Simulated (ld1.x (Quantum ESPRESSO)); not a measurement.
**Fr: generating and testing a PAW potential**

Do these settings give a usable potential? It is generated, then checked for transferability, scattering, ghosts and hardness.

Method: ld1.x (Quantum ESPRESSO) 7.5, PBE, scalar-relativistic.

## Step 1: Settings

The settings as typed:

- element: francium (Fr, Z = 87)
- type: PAW
- frozen core: [Xe] 4f14 5d10
- valence charge: 9
- reference configuration: 6s2 6p6 6d0 7s0.75 7p0.25
- partial waves: 6s (bound): rcut 3.05, rcutus 3.65 bohr; 7s (bound): rcut 3.05, rcutus 3.65 bohr; 6p (bound): rcut 2.95, rcutus 3.75 bohr; 7p (bound): rcut 2.95, rcutus 3.75 bohr; 6d (bound, empty): rcut 3.85, rcutus 4.80 bohr; 6d channel at 1.25 Ry: rcut 3.85, rcutus 4.80 bohr; 5f channel at 0.3 Ry: rcut 3.70, rcutus 4.90 bohr; 5f channel at 2.3 Ry: rcut 3.70, rcutus 4.90 bohr
- local potential: all-electron potential smoothed inside 2.04 bohr (lloc = -2)
- core correction: Bessel-smoothed model core, default radius (core density twice the valence density)
- augmentation charge: BESSEL, radius 3.30 bohr

An earlier all-electron run gives the scale for the radii.

All-electron outer shells of the reference configuration (PBE, scalar-relativistic, ld1.x):

```tsv
shell	level (eV)	outermost node (bohr)	outermost maximum (bohr)
5p	-143.93	0.44	0.79
5d	-58.01	0.47	0.90
6s	-28.85	0.88	1.58
6p	-12.59	1.01	1.93
7s	-2.38	2.12	4.52
7p	-0.80	2.80	7.09
6d	-0.44	1.29	4.36
```

## Step 2: Generating the potential

The input, Fr.in:

```
 &input
   title='Fr', zed=87., rel=1, dft='PBE', iswitch=3,
   config='[Rn] 5f-2 6d0 7s0.75 7p0.25',
   nld=4, rlderiv=5.30, eminld=-4.0, emaxld=5.0, deld=0.02
 /
 &inputp
   pseudotype=3, lpaw=.true., tm=.true., lloc=-2, rcloc=2.04,
   nlcc=.true., new_core_ps=.true.,
   which_augfun='BESSEL', rmatch_augfun=3.30,
   file_pseudopw='Fr.UPF', file_wfcaegen='ae.wfc', file_wfcncgen='nc.wfc', file_beta='beta', file_chi='chi', file_wfcusgen='us.wfc'
 /
8
6S  1  0   2.00   0.00  3.05  3.65  0.0
7S  2  0   0.75   0.00  3.05  3.65  0.0
6P  2  1   6.00   0.00  2.95  3.75  0.0
7P  3  1   0.25   0.00  2.95  3.75  0.0
6D  3  2   0.00   0.00  3.85  4.80  0.0
6D  3  2   0.00   1.25  3.85  4.80  0.0
5F  4  3  -2.00   0.30  3.70  4.90  0.0
5F  4  3  -2.00   2.30  3.70  4.90  0.0
 &test
   configts(1)='6s2 6p6 6d0 7s0.75 7p0.25'
 /
```

Run with:

```bash
$ ld1.x < Fr.in > Fr.out
```

The output, Fr.out (without the banner and most projector matrices):

```text
     Program LD1 v.7.5
     --------------------------- All-electron run ----------------------------

     Fr
     scalar relativistic calculation

     atomic number is 87.00
     dft =PBE   lsd =0 sic =0 latt =0  beta=0.20 tr2=1.0E-14
     Exchange-correlation= PBE
                           (   1   4   3   4   0   0   0)
     mesh =1287 r(mesh) = 100.39294 a.u. xmin = -7.00 dx = 0.01250
     1 Ry =  13.60569312 eV, c = 137.03599908

     n l     nl                  e(Ry)          e(Ha)          e(eV)
     1 0     1S 1( 2.00)     -7454.2844     -3727.1422   -101420.7057
     2 0     2S 1( 2.00)     -1363.6735      -681.8367    -18553.7228
     2 1     2P 1( 6.00)     -1152.1512      -576.0756    -15675.8152
     3 0     3S 1( 2.00)      -336.3990      -168.1995     -4576.9418
     3 1     3P 1( 6.00)      -276.8147      -138.4073     -3766.2556
     4 0     4S 1( 2.00)       -81.4118       -40.7059     -1107.6634
     4 1     4P 1( 6.00)       -61.9191       -30.9595      -842.4522
     3 2     3D 1(10.00)      -220.8003      -110.4001     -3004.1408
     5 0     5S 1( 2.00)       -16.3296        -8.1648      -222.1753
     5 1     5P 1( 6.00)       -10.5789        -5.2895      -143.9336
     4 2     4D 1(10.00)       -40.8477       -20.4238      -555.7611
     6 0     6S 1( 2.00)        -2.1201        -1.0600       -28.8450
     5 2     5D 1(10.00)        -4.2636        -2.1318       -58.0093
     4 3     4F 1(14.00)       -17.9752        -8.9876      -244.5647
     6 1     6P 1( 6.00)        -0.9251        -0.4625       -12.5860
     6 2     6D 1( 0.00)        -0.0322        -0.0161        -0.4386
     7 0     7S 1( 0.75)        -0.1751        -0.0875        -2.3823
     7 1     7P 1( 0.25)        -0.0586        -0.0293        -0.7975

     final scf error:  2.4E-15 reached in  26 iterations

     Etot =  -48517.179737 Ry,  -24258.589869 Ha, -660109.858700 eV

     Ekin =   55907.737145 Ry,   27953.868573 Ha,  760663.514800 eV
     Encl = -121917.222955 Ry,  -60958.611477 Ha,-1658768.321927 eV
     Eh   =   18348.033303 Ry,    9174.016651 Ha,  249637.710525 eV
     Exc  =    -855.727231 Ry,    -427.863615 Ha,  -11642.762098 eV

     normalization and overlap integrals

     s(1S/1S) =  1.000000  <r> =   0.0148  <r2> =    0.0003  r(max) =   0.0090
     s(2S/2S) =  1.000000  <r> =   0.0622  <r2> =    0.0046  r(max) =   0.0528
     s(2P/2P) =  1.000000  <r> =   0.0572  <r2> =    0.0040  r(max) =   0.0443
     s(3S/3S) =  1.000000  <r> =   0.1604  <r2> =    0.0295  r(max) =   0.1491
     s(3P/3P) =  1.000000  <r> =   0.1635  <r2> =    0.0310  r(max) =   0.1491
     s(4S/4S) =  1.000000  <r> =   0.3501  <r2> =    0.1382  r(max) =   0.3317
     s(4P/4P) =  1.000000  <r> =   0.3751  <r2> =    0.1597  r(max) =   0.3531
     s(3D/3D) =  1.000000  <r> =   0.1484  <r2> =    0.0258  r(max) =   0.1220
     s(5S/5S) =  1.000000  <r> =   0.7497  <r2> =    0.6284  r(max) =   0.7023
     s(5P/5P) =  1.000000  <r> =   0.8475  <r2> =    0.8070  r(max) =   0.7859
     s(4D/4D) =  1.000000  <r> =   0.3914  <r2> =    0.1764  r(max) =   0.3576
     s(6S/6S) =  1.000000  <r> =   1.7619  <r2> =    3.4815  r(max) =   1.5826
     s(5D/5D) =  1.000000  <r> =   1.0341  <r2> =    1.2213  r(max) =   0.9018
     s(4F/4F) =  1.000000  <r> =   0.3972  <r2> =    0.1863  r(max) =   0.3156
     s(6P/6P) =  1.000000  <r> =   2.2554  <r2> =    5.7754  r(max) =   1.9330
     s(6D/6D) =  1.000000  <r> =   7.0276  <r2> =   63.3625  r(max) =   4.3562
     s(7S/7S) =  1.000000  <r> =   5.4782  <r2> =   34.2883  r(max) =   4.5226
     s(7P/7P) =  1.000000  <r> =   8.5526  <r2> =   83.9191  r(max) =   7.0929

     ------------------------ End of All-electron run ------------------------

     --------------------- Generating PAW atomic setup --------------------

      Generating local potential from pseudized AE potential:
      Matching radius rcloc =   2.0400
      Enforcing V''(0)=0 (lloc=-2)

      Local pseudo, rcloc= 2.032 Estimated cut-off energy=     7.68 Ry

      Computing core charge for nlcc:

       r > 1.40 : true rho core
      Core charge pseudized with two Bessel functions
      Integrated core pseudo-charge :  22.74
      Wfc-us  6S rcutus= 3.611  Estimated cut-off energy=     4.50 Ry
      Wfc-us  7S rcutus= 3.611  Estimated cut-off energy=     9.14 Ry
      Wfc-us  6P rcutus= 3.797  Estimated cut-off energy=     5.98 Ry
      Wfc-us  7P rcutus= 3.797  Estimated cut-off energy=    11.14 Ry
      Wfc-us  6D rcutus= 4.755  Estimated cut-off energy=     4.92 Ry
      Wfc-us  6D rcutus= 4.755  Estimated cut-off energy=     4.98 Ry
      Wfc-us  5F rcutus= 4.875  Estimated cut-off energy=     6.27 Ry
      Wfc-us  5F rcutus= 4.875  Estimated cut-off energy=    11.02 Ry

     Required augmentation: BESSEL   radius:    3.300000
     Suggested rho cutoff for augmentation:  14.12 Ry

     Estimated PAW energy = -885.395513 Ryd

     The PAW screened D coefficients
     0.62044     2.13095     0.00000     0.00000     0.00000     0.00000
     0.00000     0.00000
     2.13095     2.03584     0.00000     0.00000     0.00000     0.00000
     0.00000     0.00000
     0.00000     0.00000     0.13031     0.44854     0.00000     0.00000
     0.00000     0.00000
     0.00000     0.00000     0.44854     0.24489     0.00000     0.00000
     0.00000     0.00000
     0.00000     0.00000     0.00000     0.00000     0.01653     0.02958
     0.00000     0.00000
     0.00000     0.00000     0.00000     0.00000     0.02958     0.18321
     0.00000     0.00000
     0.00000     0.00000     0.00000     0.00000     0.00000     0.00000
     0.00233     0.02931
     0.00000     0.00000     0.00000     0.00000     0.00000     0.00000
     0.02931     0.24411

     The PAW descreened D coefficients (US)
     1.62222     0.65504     0.00000     0.00000     0.00000     0.00000
     0.00000     0.00000
     0.65504     0.19531     0.00000     0.00000     0.00000     0.00000
     0.00000     0.00000
     0.00000     0.00000     1.25143    -0.02003     0.00000     0.00000
     0.00000     0.00000
     0.00000     0.00000    -0.02003    -0.18705     0.00000     0.00000
     0.00000     0.00000
     0.00000     0.00000     0.00000     0.00000     0.18874     0.48353
     0.00000     0.00000
     0.00000     0.00000     0.00000     0.00000     0.48353     0.69729
     0.00000     0.00000
     0.00000     0.00000     0.00000     0.00000     0.00000     0.00000
     0.25796     0.24133
     0.00000     0.00000     0.00000     0.00000     0.00000     0.00000
     0.24133     0.34305

     ------------------- End of pseudopotential generation -------------------

     [... the all-electron block is printed once more ...]


     Computing logarithmic derivative in   5.28758
     Computing logarithmic derivative in   5.28758
     Computing the partial wave expansion
     R is outside the sphere for l=    0 j= 0.00
     R is outside the sphere for l=    0 j= 0.00
     R is outside the sphere for l=    1 j= 0.00
     R is outside the sphere for l=    1 j= 0.00
     R is outside the sphere for l=    2 j= 0.00
     R is outside the sphere for l=    2 j= 0.00
     R is outside the sphere for l=    3 j= 0.00
     R is outside the sphere for l=    3 j= 0.00

     ---------------------- Testing the pseudopotential ----------------------

     Fr
     scalar relativistic calculation

     atomic number is 87.00   valence charge is  9.00
     dft = SLA  PW   PBX  PBC   lsd =0 sic =0 latt =0  beta=0.20 tr2=1.0E-14
     mesh =1287 r(mesh) = 100.39294 xmin = -7.00 dx = 0.01250

     n l     nl             e AE (Ry)        e PS (Ry)    De AE-PS (Ry)
     1 0     6S   1( 2.00)       -2.12007       -2.12006       -0.00001
     2 1     6P   1( 6.00)       -0.92506       -0.92505       -0.00001
     3 2     6D   1( 0.00)       -0.03224       -0.03224       -0.00000
     2 0     7S   1( 0.75)       -0.17509       -0.17509       -0.00000
     3 1     7P   1( 0.25)       -0.05861       -0.05861       -0.00000

     eps = 2.7E-16  iter =  6

     Etot =  -48517.179737 Ry,  -24258.589869 Ha, -660109.858700 eV
     Etotps =  -885.395512 Ry,    -442.697756 Ha,  -12046.419631 eV

     Ekin =      85.609470 Ry,      42.804735 Ha,    1164.776176 eV
     Encl =    -145.550227 Ry,     -72.775114 Ha,   -1980.311728 eV
     Ehrt =      30.272487 Ry,      15.136244 Ha,     411.878172 eV
     Ecxc =    -855.727242 Ry,    -427.863621 Ha,  -11642.762251 eV
     (Ecc =     -50.979221 Ry,     -25.489611 Ha,    -693.607638 eV)

     ---------------------- End of pseudopotential test ----------------------
```

Wall time 3 s (1 thread of Neoverse-N1, shared host). (Generation and the later configuration tests together.)

Partial waves on a coarse radial grid (AE all-electron, PS pseudo):

| r (bohr) | 6s AE | 6s PS |
| --- | --- | --- |
| 0.245 | 0.2953 | 0.1788 |
| 0.490 | -0.3348 | 0.3444 |
| 0.735 | -0.3434 | 0.4849 |
| 0.980 | 0.2485 | 0.5912 |
| 1.225 | 0.7015 | 0.6577 |
| 1.470 | 0.8853 | 0.6831 |
| 1.715 | 0.8816 | 0.6697 |
| 1.960 | 0.7830 | 0.6239 |
| 2.205 | 0.6505 | 0.5540 |
| 2.450 | 0.5179 | 0.4702 |
| 2.695 | 0.4006 | 0.3823 |
| 2.940 | 0.3036 | 0.2989 |
| 3.185 | 0.2267 | 0.2262 |
| 3.430 | 0.1675 | 0.1675 |
| 3.675 | 0.1228 | 0.1228 |
| 3.920 | 0.0894 | 0.0894 |
| 4.165 | 0.0648 | 0.0648 |
| 4.410 | 0.0467 | 0.0467 |
| 4.655 | 0.0336 | 0.0336 |
| 4.900 | 0.0242 | 0.0242 |
| 5.145 | 0.0173 | 0.0173 |
| 5.390 | 0.0124 | 0.0124 |
| 5.635 | 0.0088 | 0.0088 |
| 5.880 | 0.0063 | 0.0063 |
| 6.125 | 0.0045 | 0.0045 |
| 6.370 | 0.0032 | 0.0032 |

## Step 3: Transferability test

The input, Fr.test.in:

```
 &input
   title='Fr', zed=87., rel=1, dft='PBE', iswitch=2,
   config='[Rn] 5f-2 6d0 7s0.75 7p0.25'
 /
 &test
   file_pseudo='Fr.UPF', nconf=8,
   configts(1)='6s2 6p6 6d0 7s0.75 7p0.25',
   configts(2)='6s2 6p6 6d0 7s1 7p0',
   configts(3)='6s2 6p6 6d0 7s0 7p0',
   configts(4)='6s2 6p6 6d0 7s0.5 7p0',
   configts(5)='6s2 6p6 6d0.5 7s0.5 7p0',
   configts(6)='6s1 6p6 6d0 7s1 7p0',
   configts(7)='6s2 6p5 6d0 7s1 7p0',
   configts(8)='6s2 6p6 6d1 7s0 7p0'
 /
```

Run with:

```bash
$ ld1.x < Fr.test.in > Fr.test.out
```

Fr.test.out, the pseudopotential blocks:

```text
     ---------------------- Testing the pseudopotential ----------------------

     Fr
     scalar relativistic calculation

     atomic number is 87.00   valence charge is  9.00
     dft =SLA  PW   PBX  PBC   lsd =0 sic =0 latt =0  beta=0.20 tr2=1.0E-14
     mesh =1287 r(mesh) = 100.39294 xmin = -7.00 dx = 0.01250

     n l     nl             e AE (Ry)        e PS (Ry)    De AE-PS (Ry)
     1 0     6S   1( 2.00)       -2.12007       -2.12006       -0.00001
     2 1     6P   1( 6.00)       -0.92506       -0.92505       -0.00001
     3 2     6D   1( 0.00)       -0.03224       -0.03224       -0.00000
     2 0     7S   1( 0.75)       -0.17509       -0.17509       -0.00000
     3 1     7P   1( 0.25)       -0.05861       -0.05861       -0.00000

     eps = 2.8E-16  iter =  6

     Etot =  -48517.179737 Ry,  -24258.589869 Ha, -660109.858699 eV
     Etotps =  -885.395512 Ry,    -442.697756 Ha,  -12046.419631 eV

     Ekin =      85.609470 Ry,      42.804735 Ha,    1164.776176 eV
     Encl =    -145.550227 Ry,     -72.775114 Ha,   -1980.311728 eV
     Ehrt =      30.272487 Ry,      15.136244 Ha,     411.878172 eV
     Ecxc =    -855.727242 Ry,    -427.863621 Ha,  -11642.762251 eV
     (Ecc =     -50.979221 Ry,     -25.489611 Ha,    -693.607638 eV)

     ---------------------- End of pseudopotential test ----------------------

     ---------------------- Testing the pseudopotential ----------------------

     Fr
     [...]
     n l     nl             e AE (Ry)        e PS (Ry)    De AE-PS (Ry)
     1 0     6S   1( 2.00)       -2.09143       -2.09083       -0.00059
     2 1     6P   1( 6.00)       -0.89723       -0.89641       -0.00082
     3 2     6D   1( 0.00)       -0.01618       -0.01586       -0.00032
     2 0     7S   1( 1.00)       -0.15944       -0.15973        0.00029
     3 1     7P   1( 0.00)       -0.04450       -0.04423       -0.00027

     eps = 1.6E-15  iter = 12

     Etot =  -48517.208602 Ry,  -24258.604301 Ha, -660110.251427 eV
     Etotps =  -885.424443 Ry,    -442.712221 Ha,  -12046.813252 eV
     dEtot_ae =      -0.028865 Ry
     dEtot_ps =      -0.028931 Ry,   Delta E=       0.000066 Ry

     [...]
     ---------------------- End of pseudopotential test ----------------------

     ---------------------- Testing the pseudopotential ----------------------

     Fr
     [...]
     n l     nl             e AE (Ry)        e PS (Ry)    De AE-PS (Ry)
     1 0     6S   1( 2.00)       -2.47981       -2.48044        0.00063
     2 1     6P   1( 6.00)       -1.27992       -1.28056        0.00064
     3 2     6D   1( 0.00)       -0.29858       -0.29890        0.00032
     2 0     7S   1( 0.00)       -0.43689       -0.43687       -0.00002
     3 1     7P   1( 0.00)       -0.24530       -0.24537        0.00007

     eps = 1.4E-15  iter = 10

     Etot =  -48516.911994 Ry,  -24258.455997 Ha, -660106.215868 eV
     Etotps =  -885.128000 Ry,    -442.564000 Ha,  -12042.779945 eV
     dEtot_ae =       0.267743 Ry
     dEtot_ps =       0.267512 Ry,   Delta E=       0.000231 Ry

     [...]
     ---------------------- End of pseudopotential test ----------------------

     ---------------------- Testing the pseudopotential ----------------------

     Fr
     [...]
     n l     nl             e AE (Ry)        e PS (Ry)    De AE-PS (Ry)
     1 0     6S   1( 2.00)       -2.27376       -2.27406        0.00030
     2 1     6P   1( 6.00)       -1.07753       -1.07786        0.00033
     3 2     6D   1( 0.00)       -0.14647       -0.14661        0.00014
     2 0     7S   1( 0.50)       -0.29443       -0.29419       -0.00025
     3 1     7P   1( 0.00)       -0.14746       -0.14754        0.00008

     eps = 5.7E-15  iter = 11

     Etot =  -48517.095869 Ry,  -24258.547934 Ha, -660108.717608 eV
     Etotps =  -885.311655 Ry,    -442.655828 Ha,  -12045.278703 eV
     dEtot_ae =       0.083869 Ry
     dEtot_ps =       0.083857 Ry,   Delta E=       0.000012 Ry

     [...]
     ---------------------- End of pseudopotential test ----------------------

     ---------------------- Testing the pseudopotential ----------------------

     Fr
     [...]
     n l     nl             e AE (Ry)        e PS (Ry)    De AE-PS (Ry)
     1 0     6S   1( 2.00)       -2.11619       -2.11705        0.00086
     2 1     6P   1( 6.00)       -0.92190       -0.92260        0.00070
     3 2     6D   1( 0.50)       -0.03218       -0.03225        0.00007
     2 0     7S   1( 0.50)       -0.17401       -0.17361       -0.00040
     3 1     7P   1( 0.00)       -0.05901       -0.05906        0.00005

     eps = 8.0E-15  iter = 14

     Etot =  -48517.137554 Ry,  -24258.568777 Ha, -660109.284763 eV
     Etotps =  -885.353338 Ry,    -442.676669 Ha,  -12045.845816 eV
     dEtot_ae =       0.042184 Ry
     dEtot_ps =       0.042175 Ry,   Delta E=       0.000009 Ry

     [...]
     ---------------------- End of pseudopotential test ----------------------
```

3 tests gave no usable energy difference (6s1 6p6 6d0 7s1 7p0; 6s2 6p5 6d0 7s1 7p0; 6s2 6p6 6d1 7s0 7p0); the test run stopped with "negative rho".

The tests as a table, with energies relative to 6s2 6p6 6d0 7s0.75 7p0.25.

```csv
valence configuration,charge,ΔE all-electron (eV),error AE − PS (meV)
6s2 6p6 6d0 7s1 7p0,0,-0.393,+0.9
6s2 6p6 6d0 7s0 7p0,+1,3.643,+3.1
6s2 6p6 6d0 7s0.5 7p0,+0.5,1.141,+0.2
6s2 6p6 6d0.5 7s0.5 7p0,0,0.574,+0.1
```

## Step 4: Scattering by logarithmic derivatives

Taken from the files of the generation run. The phase is arctan(r·u′/u) with u = r·R, unwrapped, with energies in Ry. A pole is an energy at which the radial function vanishes at the test radius. The pseudo phase is shifted by a multiple of π to meet the all-electron one at the reference energy. Levels narrower than the energy grid can be missing from the poles. Left out: p, where the overlap operator is not positive , so their phases aren't trusted. The last column is the largest difference on the grid between −1 and +1 Ry.

| channel | radius (bohr) | reference (Ry) | poles AE | poles PS | window around the reference with phases within 0.05 rad (Ry) | largest difference near zero (rad) |
| --- | --- | --- | --- | --- | --- | --- |
| s | 5.29 | -0.18 | -2.11, 0.26, 2.43 | -2.11, 0.26, 2.61, 3.22 | below 1.0 | 0.013 |
| d | 5.29 | -0.03 | 0.23, 1.84, 4.49 | 0.23, 1.80, 3.42 | below 2.2 | 0.029 |
| f | 5.29 | 0.30 | 0.58, 1.57, 3.57 | 0.64, 1.73, 4.14 | below 0.4 | 0.322 |

Phases (rad) along the scan:

| E (Ry) | f AE | f PS | d AE | d PS |
| --- | --- | --- | --- | --- |
| -4.00 | 1.479 | 1.479 | 1.476 | 1.476 |
| -3.52 | 1.473 | 1.473 | 1.470 | 1.469 |
| -3.04 | 1.466 | 1.466 | 1.462 | 1.462 |
| -2.56 | 1.457 | 1.457 | 1.452 | 1.452 |
| -2.08 | 1.446 | 1.446 | 1.438 | 1.438 |
| -1.60 | 1.431 | 1.431 | 1.419 | 1.419 |
| -1.12 | 1.408 | 1.409 | 1.388 | 1.388 |
| -0.64 | 1.368 | 1.370 | 1.323 | 1.322 |
| -0.16 | 1.275 | 1.280 | 0.940 | 0.939 |
| 0.32 | 0.231 | 0.232 | -1.657 | -1.660 |
| 0.80 | -2.042 | -1.720 | -2.403 | -2.433 |
| 1.28 | -4.581 | -4.106 | -4.518 | -4.518 |
| 1.76 | -4.770 | -4.724 | -4.695 | -4.702 |
| 2.24 | -5.058 | -5.055 | -4.789 | -4.841 |
| 2.72 | -7.583 | -7.508 | -4.975 | -7.472 |
| 3.20 | -7.796 | -7.750 | -7.320 | -7.816 |
| 3.68 | -7.869 | -7.816 | -7.742 | -7.891 |
| 4.16 | -7.939 | -7.855 | -7.821 | -7.976 |
| 4.64 | -8.154 | -7.889 | -7.867 | -8.407 |

## Step 5: Cutoff and ghost test in a Bessel basis

This step uses the generator's waves and projectors in a separate script. Basis: spherical Bessel functions vanishing at 20 bohr, q² up to the cutoff; potential fixed at the reference.

No cutoffs are read. The overlap operator is not positive in p (lowest eigenvalue -0.162), so the test is not defined there. The ghost test is not conclusive.

## Step 6: What came out

```
                                                quantity                                                 value
                                                 cutoffs                                        not determined
                                            bound ghosts                                        not determined
                            largest test error (AE − PS)  +3.1 meV, for 6s2 6p6 6d0 7s0 7p0 (3 tests unsolved)
largest phase difference near zero energy, channels read                                             0.322 rad
         lowest eigenvalue of the overlap (Bessel basis)                                            -0.162 (p)
```

The overlap operator is not positive definite in p, so a plane-wave run would break down once the basis is large enough. By total energies transferability is very good where solved: the largest error is 3.1 meV on 3.6 eV, for 6s2 6p6 6d0 7s0 7p0. The test run broke off, so later configurations gave nothing; the verdict rests on few tests. No cutoffs are read. Ghosts could not be judged. Near zero energy the largest phase difference among the channels read is 0.32 rad, in the f channel.
